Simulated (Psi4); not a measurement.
# SiCl3O (SMILES [O][Si](Cl)(Cl)Cl) at UPBE/cc-pVDZ-F12 (density fitting, sweep point 1)

Aim: the vertical electron affinity of SiCl3O at UPBE/cc-pVDZ-F12 (density fitting, sweep point 1), from 2 runs. 

The calculation is run with Psi4 1.11.

## (1) The system as given

SiCl3O has 5 atoms, charge 0, and is taken as a doublet. SMILES: `[O][Si](Cl)(Cl)Cl`. Geometry: relaxed at PBE0-D4/def2-TZVP.

Bond lengths: O1–Si2 1.645 Å, Si2–Cl3 2.018 Å, Si2–Cl4 2.020 Å, Si2–Cl5 2.018 Å. Angles: O1–Si2–Cl3 111.8°, O1–Si2–Cl4 100.7°, O1–Si2–Cl5 111.8°, Cl3–Si2–Cl4 111.9°, Cl3–Si2–Cl5 108.6°, Cl4–Si2–Cl5 111.9°.

## (2) The energy at UPBE/cc-pVDZ-F12 (density fitting, sweep point 1)

File job.inp:

```
memory 1.6 GB

molecule geom {
  0 2
  O      0.815000    -1.070800     1.039300
  Si     0.038600    -0.018800     0.041000
  Cl    -1.536500     0.855600     0.950500
  Cl    -0.542800    -1.265500    -1.438700
  Cl     1.275600     1.425900    -0.633600
  symmetry c1
}

set {
  reference uks
  puream true
  scf_type df
  dft_radial_points 99
  dft_spherical_points 590
  maxiter 100
}

e_tot = energy('pbe/cc-pVDZ-F12')
```

The run is started by

```console
$ psi4 -i job.inp -o job.out -n 1
```

job.out:

```text
[...]
  Running in c1 symmetry.
[...]
  Nuclear repulsion =  433.997072395605301
[...]
  Multiplicity = 2
[...]
  Nalpha       = 37
  Nbeta        = 36
[...]
    Number of basis functions: 186
[...]
   @DF-UKS iter   1: -1744.17280123965179    4.83720e-01   6.03980e-03 DIIS/ADIIS
[...]
   @DF-UKS iter  13: -1744.75821384983169   -4.25086e-08   5.45640e-07 DIIS
[...]
   @S^2 Observed:                7.528567214E-01
[...]
    Orbital Energies [Eh]
    ---------------------
    Alpha Occupied:
       1A   -100.698758     2A   -100.682398     3A   -100.682349
       4A    -65.515477     5A    -18.825459     6A     -9.222004
       7A     -9.206106     8A     -9.206051     9A     -7.041711
      10A     -7.036712    11A     -7.033963    12A     -7.025978
      13A     -7.025925    14A     -7.019531    15A     -7.019472
      16A     -7.018546    17A     -7.018494    18A     -5.162955
      19A     -3.574308    20A     -3.573362    21A     -3.571819
      22A     -0.927975    23A     -0.815712    24A     -0.791368
      25A     -0.781413    26A     -0.504224    27A     -0.431186
      28A     -0.415611    29A     -0.395592    30A     -0.371663
      31A     -0.344449    32A     -0.340707    33A     -0.336040
      34A     -0.333087    35A     -0.319836    36A     -0.307384
[...]
  @DF-UKS Final Energy: -1744.75821384983169
   => Energetics <=
    Nuclear Repulsion Energy =            433.9970723956053007
    One-Electron Energy =               -3275.8810607322125179
    Two-Electron Energy =                1210.6831089029592476
    DFT Exchange-Correlation Energy =    -113.5573344161837213
    Empirical Dispersion Energy =           0.0000000000000000
    VV10 Nonlocal Energy =                  0.0000000000000000
    Total Energy =                      -1744.7582138498316908
  UHF NO Occupations:
  HONO-2 :   35  A 1.9996374
  HONO-1 :   36  A 1.9994004
[...]
 Multipole Moments:
 ------------------------------------------------------------------------------------
     Multipole            Electronic (a.u.)      Nuclear  (a.u.)        Total (a.u.)
 ------------------------------------------------------------------------------------
 L = 1.  Multiply by 2.5417464519 to convert [e a0] to [Debye]
 Dipole X            :         -0.7657189            0.4849472           -0.2807716
 Dipole Y            :          0.8612725           -0.6090961            0.2521765
 Dipole Z            :         -1.0497757            0.6408376           -0.4089380
 Magnitude           :                                                    0.5564674
[...]
```

Run time: 47 s. Hardware: 1 thread of AMD EPYC 7B13 (Zen 3), shared host; peak memory 0.99 GiB.

## (3) The singlet anion

File cl3osi.in:

```
memory 1600 mb

molecule {
  -1 1
  O      0.815000    -1.070800     1.039300
  Si     0.038600    -0.018800     0.041000
  Cl    -1.536500     0.855600     0.950500
  Cl    -0.542800    -1.265500    -1.438700
  Cl     1.275600     1.425900    -0.633600
  units angstrom
  symmetry c1
}

set basis cc-pVDZ-F12
set puream true
set scf_type df
set dft_radial_points 99
set dft_spherical_points 590

energy('pbe')
print_variables()
```

The run is started by

```console
$ psi4 cl3osi.in cl3osi.out -n 1
```

cl3osi.out:

```text
[...]
  Running in c1 symmetry.
[...]
  Nuclear repulsion =  433.997072395605301
[...]
  Multiplicity = 1
[...]
  Nalpha       = 37
  Nbeta        = 37
[...]
    Number of basis functions: 186
[...]
   @DF-RKS iter   1: -1744.35319648182394    3.03325e-01   6.28527e-03 DIIS/ADIIS
[...]
   @DF-RKS iter  11: -1744.89874394168282   -1.21119e-07   8.38642e-07 DIIS
[...]
    Orbital Energies [Eh]
    ---------------------
    Doubly Occupied:
       1A   -100.496908     2A   -100.496897     3A   -100.485568
       4A    -65.289294     5A    -18.489274     6A     -9.021690
       7A     -9.021680     8A     -9.010330     9A     -6.841058
      10A     -6.841047    11A     -6.834798    12A     -6.834788
      13A     -6.834526    14A     -6.834514    15A     -6.829769
      16A     -6.823547    17A     -6.822993    18A     -4.937201
      19A     -3.348703    20A     -3.348658    21A     -3.344262
      22A     -0.638521    23A     -0.599418    24A     -0.595405
      25A     -0.579730    26A     -0.305019    27A     -0.227181
      28A     -0.224267    29A     -0.172535    30A     -0.159664
      31A     -0.155350    32A     -0.141138    33A     -0.137010
      34A     -0.124369    35A     -0.084108    36A     -0.020569
[...]
  @DF-RKS Final Energy: -1744.89874394168282
   => Energetics <=
    Nuclear Repulsion Energy =            433.9970723956053007
    One-Electron Energy =               -3291.2840518699013046
    Two-Electron Energy =                1226.2356569482763007
    DFT Exchange-Correlation Energy =    -113.8474214156630495
    Empirical Dispersion Energy =           0.0000000000000000
    VV10 Nonlocal Energy =                  0.0000000000000000
    Total Energy =                      -1744.8987439416828238
[...]
 Multipole Moments:
 ------------------------------------------------------------------------------------
     Multipole            Electronic (a.u.)      Nuclear  (a.u.)        Total (a.u.)
 ------------------------------------------------------------------------------------
 L = 1.  Multiply by 2.5417464519 to convert [e a0] to [Debye]
 Dipole X            :         -1.3125054            0.4849472           -0.8275582
 Dipole Y            :          1.7947753           -0.6090961            1.1856792
 Dipole Z            :         -1.6818373            0.6408376           -1.0409997
 Magnitude           :                                                    1.7816756
[...]
```

Wall time 28 s (1 thread of AMD EPYC 7B13 (Zen 3), shared host); peak memory 0.99 GiB.

## (4) Outcome

At UPBE/cc-pVDZ-F12 (density fitting, sweep point 1):

| quantity | value |
| --- | --- |
| doublet SiCl3O: total energy | -1744.75821 Eh |
| doublet SiCl3O: dipole moment | 1.41 D |
| doublet SiCl3O: HOMO energy (highest over α and β) | -7.77 eV |
| doublet SiCl3O: LUMO energy (lowest over α and β) | -7.20 eV |
| doublet SiCl3O: ⟨S²⟩ | 0.753 |
| singlet anion: total energy | -1744.89874 Eh |
| singlet anion: HOMO energy | -0.40 eV |
| singlet anion: LUMO energy | 2.68 eV |
| singlet anion: HOMO–LUMO gap (to an unbound level, set by the basis) | 3.08 eV |
| vertical electron affinity (to the singlet anion) | 3.824 eV |

At fixed nuclei the extra electron is bound by 3.82 eV (88 kcal/mol).
